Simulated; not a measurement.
# C2H12Si3: a torsion, relaxed point by point, part 3 of 3

The task, for C2H12Si3: a torsion, relaxed point by point.

Gaussian bases. Earlier steps stand in the parts before.

## (15) Turn 100°, wB97M-V/def2-TZVPP

File input.yaml:

```yaml
crystal:
  periodic: [false, false, false]
  atoms:
    - { symbol: Si, position_ang: [2.61043088, -0.53107951, -0.33370744] }
    - { symbol: C, position_ang: [1.48916663, -0.67146947, 1.16030258] }
    - { symbol: Si, position_ang: [-0.13197253, 0.24832317, 0.97118342] }
    - { symbol: C, position_ang: [-1.03184878, -0.23965632, -0.59663124] }
    - { symbol: Si, position_ang: [-2.67670849, 0.61765814, -0.8438986] }
    - { symbol: H, position_ang: [2.26050489, -1.57044607, -1.33902003] }
    - { symbol: H, position_ang: [4.0390925, -0.71519349, 0.03860154] }
    - { symbol: H, position_ang: [2.46835941, 0.80530777, -0.97556148] }
    - { symbol: H, position_ang: [2.00775161, -0.26591657, 2.03560808] }
    - { symbol: H, position_ang: [1.29630735, -1.72936979, 1.36444739] }
    - { symbol: H, position_ang: [0.15188571, 1.70994376, 0.9380512] }
    - { symbol: H, position_ang: [-1.01379924, -0.01995148, 2.14248586] }
    - { symbol: H, position_ang: [-1.19868365, -1.32267926, -0.58988356] }
    - { symbol: H, position_ang: [-0.39321421, -0.01967386, -1.45978515] }
    - { symbol: H, position_ang: [-3.32117083, 0.18542192, -2.11375105] }
    - { symbol: H, position_ang: [-3.5981472, 0.29980238, 0.27982379] }
    - { symbol: H, position_ang: [-2.48713826, 2.09216194, -0.89300279] }
basis:
  gaussian: { orbitals: def2-TZVPP }
hamiltonian:
  xc: { name: wB97M-V }
```

Run with:

```bash
$ dft run input.yaml --threads 8 --pin off --max-ram 22528MiB --backend cpu --events-out ev --progress --plain --runs-dir out
```

Log, shortened:

```text
Warning: RAYON_NUM_THREADS=8 ignored (pool sized by the plan → 8); use --threads N
[...]
Functional definition: wB97M-V
[...]
  gx(w, u) = 1 - cx + cx01*u + cx10*w
  gss(w, u) = css00 + css04*u^4 + css10*w + css20*w^2 + css43*w^4*u^3
  gos(w, u) = cos00 + cos10*w + (cos20 + cos21*u)*w^2 + (cos60 + cos61*u)*w^6
[...]
      + integral(e_c_pw_mod_opposite_spin*gos(b97_w_opposite, b97_u_opposite)) + vv10(b, c)
1941 factors; their error is unknown
486 factors; integrals over basis functions are off by at most 1.2e-5 eV
[...]
mean field -25901.01281871 eV, -951.8446647506 hartree, gradient 1.4e-5 eV, S^2 0.000000; 0 other end points of the search recorded, 0 dependent functions left out
reference -25901.01289059 eV, -951.8446673919 hartree; 33, 33 occupied and 323, 323 virtual orbitals, 1941 factors
Total energy: -25901.01289059 eV, -951.8446673919 hartree
```

It took 9.4 s on 8 threads of Arm Neoverse V1, shared host; peak memory 1.4 GiB.

## (16) Turn 0°, PBE-D4/def2-TZVPP

File input.yaml:

```yaml
crystal:
  periodic: [false, false, false]
  atoms:
    - { symbol: Si, position_ang: [2.66662112, -0.53023765, -0.31085224] }
    - { symbol: C, position_ang: [1.48046477, -0.6791321, 1.12764751] }
    - { symbol: Si, position_ang: [-0.12343904, 0.26986713, 0.92930045] }
    - { symbol: C, position_ang: [-1.06443612, -0.24935848, -0.603201] }
    - { symbol: Si, position_ang: [-2.71435615, 0.60616148, -0.82161408] }
    - { symbol: H, position_ang: [3.96134777, -1.20176606, -0.01673914] }
    - { symbol: H, position_ang: [2.93693818, 0.90178384, -0.61196779] }
    - { symbol: H, position_ang: [2.08696549, -1.15737294, -1.52965016] }
    - { symbol: H, position_ang: [1.98193088, -0.31887901, 2.03286645] }
    - { symbol: H, position_ang: [1.25278101, -1.73829897, 1.29040323] }
    - { symbol: H, position_ang: [0.1823947, 1.72530509, 0.84542437] }
    - { symbol: H, position_ang: [-0.98526373, 0.05454688, 2.12610726] }
    - { symbol: H, position_ang: [-1.23340738, -1.33156785, -0.56837893] }
    - { symbol: H, position_ang: [-0.44841472, -0.05183243, -1.48731168] }
    - { symbol: H, position_ang: [-3.3857422, 0.16413615, -2.07404254] }
    - { symbol: H, position_ang: [-3.61127337, 0.29703621, 0.32410902] }
    - { symbol: H, position_ang: [-2.5269312, 2.0804287, -0.88634074] }
basis:
  gaussian: { orbitals: def2-TZVPP }
hamiltonian:
  xc: pbe
  dispersion: d4
```

Run with:

```bash
$ dft run input.yaml --threads 8 --pin off --max-ram 22528MiB --backend cpu --events-out ev --progress --plain --runs-dir out
```

Log, shortened:

```text
Warning: RAYON_NUM_THREADS=8 ignored (pool sized by the plan → 8); use --threads N
[...]
Functional definition: PBE
[...]
1932 factors; their error is unknown
[...]
mean field -25888.60739710 eV, -951.3887739153 hartree, gradient 7.8e-5 eV, S^2 0.000000; 0 other end points of the search recorded, 0 dependent functions left out
reference -25888.60745543 eV, -951.3887760586 hartree; 33, 33 occupied and 323, 323 virtual orbitals, 1932 factors
Total energy: -25889.03424752 eV, -951.4044603787 hartree
```

Run time: 2.2 s. Hardware: 8 threads of Arm Neoverse V1, shared host; peak memory 0.66 GiB.

## (17) Turn 20°, PBE-D4/def2-TZVPP

File input.yaml:

```yaml
crystal:
  periodic: [false, false, false]
  atoms:
    - { symbol: Si, position_ang: [2.72414526, -0.41768581, -0.27603503] }
    - { symbol: C, position_ang: [1.46815901, -0.74440765, 1.07212869] }
    - { symbol: Si, position_ang: [-0.120771, 0.23646801, 0.90624907] }
    - { symbol: C, position_ang: [-1.14442491, -0.35105078, -0.54579974] }
    - { symbol: Si, position_ang: [-2.71295909, 0.62822769, -0.83231058] }
    - { symbol: H, position_ang: [3.7911179, -1.45477036, -0.28863811] }
    - { symbol: H, position_ang: [3.35132749, 0.91575103, -0.07905428] }
    - { symbol: H, position_ang: [2.07227127, -0.42772951, -1.61511299] }
    - { symbol: H, position_ang: [1.93039651, -0.51917501, 2.03911977] }
    - { symbol: H, position_ang: [1.21707826, -1.81073982, 1.07962795] }
    - { symbol: H, position_ang: [0.20837362, 1.67926707, 0.72670128] }
    - { symbol: H, position_ang: [-0.92868649, 0.10956256, 2.15189638] }
    - { symbol: H, position_ang: [-1.41129051, -1.40198672, -0.38737805] }
    - { symbol: H, position_ang: [-0.53511127, -0.30765869, -1.4549976] }
    - { symbol: H, position_ang: [-3.48779969, 0.07566359, -1.97649763] }
    - { symbol: H, position_ang: [-3.57684297, 0.58891315, 0.3782909] }
    - { symbol: H, position_ang: [-2.38616432, 2.04838199, -1.12961106] }
basis:
  gaussian: { orbitals: def2-TZVPP }
hamiltonian:
  xc: pbe
  dispersion: d4
```

Run with:

```bash
$ dft run input.yaml --threads 8 --pin off --max-ram 22528MiB --backend cpu --events-out ev --progress --plain --runs-dir out
```

Log, shortened:

```text
Warning: RAYON_NUM_THREADS=8 ignored (pool sized by the plan → 8); use --threads N
[...]
Functional definition: PBE
[...]
1932 factors; their error is unknown
[...]
mean field -25888.60456064 eV, -951.3886696772 hartree, gradient 7.1e-5 eV, S^2 0.000000; 0 other end points of the search recorded, 0 dependent functions left out
reference -25888.60461914 eV, -951.3886718271 hartree; 33, 33 occupied and 323, 323 virtual orbitals, 1932 factors
Total energy: -25889.02955803 eV, -951.4042880431 hartree
```

Wall time 2.3 s (8 threads of Arm Neoverse V1, shared host); peak memory 0.65 GiB.

## (18) Turn 40°, PBE-D4/def2-TZVPP

File input.yaml:

```yaml
crystal:
  periodic: [false, false, false]
  atoms:
    - { symbol: Si, position_ang: [2.71240362, -0.41272671, -0.27907077] }
    - { symbol: C, position_ang: [1.46709805, -0.74948396, 1.08187331] }
    - { symbol: Si, position_ang: [-0.11901402, 0.23472443, 0.9142133] }
    - { symbol: C, position_ang: [-1.13805846, -0.35372085, -0.54053461] }
    - { symbol: Si, position_ang: [-2.70288037, 0.62864988, -0.83657782] }
    - { symbol: H, position_ang: [3.48438776, -1.63557479, -0.62899218] }
    - { symbol: H, position_ang: [3.65656972, 0.65728185, 0.13662986] }
    - { symbol: H, position_ang: [2.02769229, 0.04340894, -1.52150174] }
    - { symbol: H, position_ang: [1.93227332, -0.53243437, 2.04839258] }
    - { symbol: H, position_ang: [1.20978924, -1.81383714, 1.0841884] }
    - { symbol: H, position_ang: [0.21472647, 1.67659186, 0.73454288] }
    - { symbol: H, position_ang: [-0.93298221, 0.1112742, 2.15646754] }
    - { symbol: H, position_ang: [-1.40822807, -1.40356173, -0.38050748] }
    - { symbol: H, position_ang: [-0.52474485, -0.31228169, -1.44716182] }
    - { symbol: H, position_ang: [-3.47331472, 0.07509484, -1.98326351] }
    - { symbol: H, position_ang: [-3.57286765, 0.59395175, 0.36977372] }
    - { symbol: H, position_ang: [-2.37128144, 2.04730635, -1.13548149] }
basis:
  gaussian: { orbitals: def2-TZVPP }
hamiltonian:
  xc: pbe
  dispersion: d4
```

Run with:

```bash
$ dft run input.yaml --threads 8 --pin off --max-ram 22528MiB --backend cpu --events-out ev --progress --plain --runs-dir out
```

Log, shortened:

```text
Warning: RAYON_NUM_THREADS=8 ignored (pool sized by the plan → 8); use --threads N
[...]
Functional definition: PBE
[...]
1932 factors; their error is unknown
[...]
mean field -25888.58535745 eV, -951.3879639730 hartree, gradient 7.2e-5 eV, S^2 0.000000; 0 other end points of the search recorded, 0 dependent functions left out
reference -25888.58541589 eV, -951.3879661204 hartree; 33, 33 occupied and 323, 323 virtual orbitals, 1932 factors
Total energy: -25889.01111950 eV, -951.4036104396 hartree
```

It took 2.3 s on 8 threads of Arm Neoverse V1, shared host; peak memory 0.65 GiB.

## (19) Turn 60°, PBE-D4/def2-TZVPP

File input.yaml:

```yaml
crystal:
  periodic: [false, false, false]
  atoms:
    - { symbol: Si, position_ang: [2.68183221, -0.43919104, -0.30086786] }
    - { symbol: C, position_ang: [1.47231559, -0.72910147, 1.10712516] }
    - { symbol: Si, position_ang: [-0.12647471, 0.23197655, 0.93784182] }
    - { symbol: C, position_ang: [-1.10950533, -0.32896843, -0.55265267] }
    - { symbol: Si, position_ang: [-2.69009588, 0.62995677, -0.84232649] }
    - { symbol: H, position_ang: [3.09472626, -1.72273124, -0.92941383] }
    - { symbol: H, position_ang: [3.8966812, 0.26795367, 0.18317682] }
    - { symbol: H, position_ang: [2.06835361, 0.399844, -1.36900399] }
    - { symbol: H, position_ang: [1.95323456, -0.45764342, 2.05172272] }
    - { symbol: H, position_ang: [1.23319733, -1.79539971, 1.1676868] }
    - { symbol: H, position_ang: [0.18912571, 1.68254692, 0.80700219] }
    - { symbol: H, position_ang: [-0.9615639, 0.05792219, 2.16012565] }
    - { symbol: H, position_ang: [-1.35962524, -1.38903191, -0.4322531] }
    - { symbol: H, position_ang: [-0.48395366, -0.24377869, -1.4480488] }
    - { symbol: H, position_ang: [-3.42936735, 0.10025194, -2.02035829] }
    - { symbol: H, position_ang: [-3.57883721, 0.53564352, 0.34700721] }
    - { symbol: H, position_ang: [-2.38384867, 2.0646074, -1.08701789] }
basis:
  gaussian: { orbitals: def2-TZVPP }
hamiltonian:
  xc: pbe
  dispersion: d4
```

Run with:

```bash
$ dft run input.yaml --threads 8 --pin off --max-ram 22528MiB --backend cpu --events-out ev --progress --plain --runs-dir out
```

Log, shortened:

```text
Warning: RAYON_NUM_THREADS=8 ignored (pool sized by the plan → 8); use --threads N
[...]
Functional definition: PBE
[...]
1932 factors; their error is unknown
[...]
mean field -25888.56795416 eV, -951.3873244136 hartree, gradient 6.9e-5 eV, S^2 0.000000; 0 other end points of the search recorded, 0 dependent functions left out
reference -25888.56801239 eV, -951.3873265538 hartree; 33, 33 occupied and 323, 323 virtual orbitals, 1932 factors
Total energy: -25888.99455790 eV, -951.4030018120 hartree
```

Run time: 2.3 s. Hardware: 8 threads of Arm Neoverse V1, shared host; peak memory 0.65 GiB.

## (20) Turn 80°, PBE-D4/def2-TZVPP

File input.yaml:

```yaml
crystal:
  periodic: [false, false, false]
  atoms:
    - { symbol: Si, position_ang: [2.64058822, -0.49520664, -0.32108012] }
    - { symbol: C, position_ang: [1.47903652, -0.69686435, 1.14033984] }
    - { symbol: Si, position_ang: [-0.12770484, 0.24717011, 0.95465956] }
    - { symbol: C, position_ang: [-1.06267117, -0.27403102, -0.58134143] }
    - { symbol: Si, position_ang: [-2.68686459, 0.618533, -0.8401269] }
    - { symbol: H, position_ang: [2.65471158, -1.72766528, -1.15392561] }
    - { symbol: H, position_ang: [4.03229121, -0.22697988, 0.13011685] }
    - { symbol: H, position_ang: [2.21828759, 0.64101964, -1.18746065] }
    - { symbol: H, position_ang: [1.98085101, -0.34150136, 2.04603065] }
    - { symbol: H, position_ang: [1.26559392, -1.75938327, 1.29031477] }
    - { symbol: H, position_ang: [0.17969548, 1.70246023, 0.87491268] }
    - { symbol: H, position_ang: [-0.99396834, 0.02835345, 2.14784411] }
    - { symbol: H, position_ang: [-1.2595961, -1.35077153, -0.52930189] }
    - { symbol: H, position_ang: [-0.43026324, -0.10409481, -1.4600482] }
    - { symbol: H, position_ang: [-3.36317926, 0.15177396, -2.08089556] }
    - { symbol: H, position_ang: [-3.59916577, 0.37453328, 0.30924342] }
    - { symbol: H, position_ang: [-2.45708098, 2.08361687, -0.9545278] }
basis:
  gaussian: { orbitals: def2-TZVPP }
hamiltonian:
  xc: pbe
  dispersion: d4
```

Run with:

```bash
$ dft run input.yaml --threads 8 --pin off --max-ram 22528MiB --backend cpu --events-out ev --progress --plain --runs-dir out
```

Log, shortened:

```text
Warning: RAYON_NUM_THREADS=8 ignored (pool sized by the plan → 8); use --threads N
[...]
Functional definition: PBE
[...]
1932 factors; their error is unknown
[...]
mean field -25888.57348158 eV, -951.3875275426 hartree, gradient 8.0e-5 eV, S^2 0.000000; 0 other end points of the search recorded, 0 dependent functions left out
reference -25888.57353959 eV, -951.3875296745 hartree; 33, 33 occupied and 323, 323 virtual orbitals, 1932 factors
Total energy: -25889.00153196 eV, -951.4032581041 hartree
```

It took 2.3 s on 8 threads of Arm Neoverse V1, shared host; peak memory 0.66 GiB.

## (21) Turn 100°, PBE-D4/def2-TZVPP

File input.yaml:

```yaml
crystal:
  periodic: [false, false, false]
  atoms:
    - { symbol: Si, position_ang: [2.61043088, -0.53107951, -0.33370744] }
    - { symbol: C, position_ang: [1.48916663, -0.67146947, 1.16030258] }
    - { symbol: Si, position_ang: [-0.13197253, 0.24832317, 0.97118342] }
    - { symbol: C, position_ang: [-1.03184878, -0.23965632, -0.59663124] }
    - { symbol: Si, position_ang: [-2.67670849, 0.61765814, -0.8438986] }
    - { symbol: H, position_ang: [2.26050489, -1.57044607, -1.33902003] }
    - { symbol: H, position_ang: [4.0390925, -0.71519349, 0.03860154] }
    - { symbol: H, position_ang: [2.46835941, 0.80530777, -0.97556148] }
    - { symbol: H, position_ang: [2.00775161, -0.26591657, 2.03560808] }
    - { symbol: H, position_ang: [1.29630735, -1.72936979, 1.36444739] }
    - { symbol: H, position_ang: [0.15188571, 1.70994376, 0.9380512] }
    - { symbol: H, position_ang: [-1.01379924, -0.01995148, 2.14248586] }
    - { symbol: H, position_ang: [-1.19868365, -1.32267926, -0.58988356] }
    - { symbol: H, position_ang: [-0.39321421, -0.01967386, -1.45978515] }
    - { symbol: H, position_ang: [-3.32117083, 0.18542192, -2.11375105] }
    - { symbol: H, position_ang: [-3.5981472, 0.29980238, 0.27982379] }
    - { symbol: H, position_ang: [-2.48713826, 2.09216194, -0.89300279] }
basis:
  gaussian: { orbitals: def2-TZVPP }
hamiltonian:
  xc: pbe
  dispersion: d4
```

Run with:

```bash
$ dft run input.yaml --threads 8 --pin off --max-ram 22528MiB --backend cpu --events-out ev --progress --plain --runs-dir out
```

Log, shortened:

```text
Warning: RAYON_NUM_THREADS=8 ignored (pool sized by the plan → 8); use --threads N
[...]
Functional definition: PBE
[...]
1932 factors; their error is unknown
[...]
mean field -25888.59437020 eV, -951.3882951852 hartree, gradient 7.6e-5 eV, S^2 0.000000; 0 other end points of the search recorded, 0 dependent functions left out
reference -25888.59442848 eV, -951.3882973272 hartree; 33, 33 occupied and 323, 323 virtual orbitals, 1932 factors
Total energy: -25889.02378296 eV, -951.4040758130 hartree
```

Wall time 2.3 s (8 threads of Arm Neoverse V1, shared host); peak memory 0.66 GiB.

## (22) Geometries side by side

| level | Si1–C2 (Å) | C2–Si3 (Å) | Si3–C4 (Å) | rotational constants (MHz) | dipole (D) | CPU time |
| --- | --- | --- | --- | --- | --- | --- |
| PBE0-D4/def2-TZVP | 1.8704 | 1.8741 | 1.8718 | 5343.4, 890.92, 809.18 | 1.16 | 7.1 min |

Constants are for the commonest isotopes at the equilibrium geometry; times are CPU times of the relaxations.

## (23) All points

Energy above each level's lowest point, in kJ/mol:

| turn (°) | PBE0-D4/def2-TZVP | wB97M-V/def2-TZVPP | PBE-D4/def2-TZVPP |
| --- | --- | --- | --- |
| 0 | 0.00 | 0.00 | 0.00 |
| 20 | 0.55 | 0.54 | 0.45 |
| 40 | 2.40 | 2.32 | 2.23 |
| 60 | 4.03 | 3.95 | 3.83 |
| 80 | 3.25 | 3.17 | 3.16 |
| 100 | 0.97 | 0.86 | 1.01 |

## (24) Results

What follows sums up all 3 parts.

| quantity | value |
| --- | --- |
| Si1–C2 at PBE0-D4/def2-TZVP | 1.870 Å |
| C2–Si3 at PBE0-D4/def2-TZVP | 1.874 Å |
| Si3–C4 at PBE0-D4/def2-TZVP | 1.872 Å |
| highest less lowest point, PBE0-D4/def2-TZVP | 4.03 kJ/mol |
| highest less lowest point, wB97M-V/def2-TZVPP | 3.95 kJ/mol |
| highest less lowest point, PBE-D4/def2-TZVPP | 3.83 kJ/mol |

**Reading.** The highest point of the scan lies 3.8 to 4.0 kJ/mol above the lowest, by level. These are electronic energies on the points scanned, without zero-point energy.
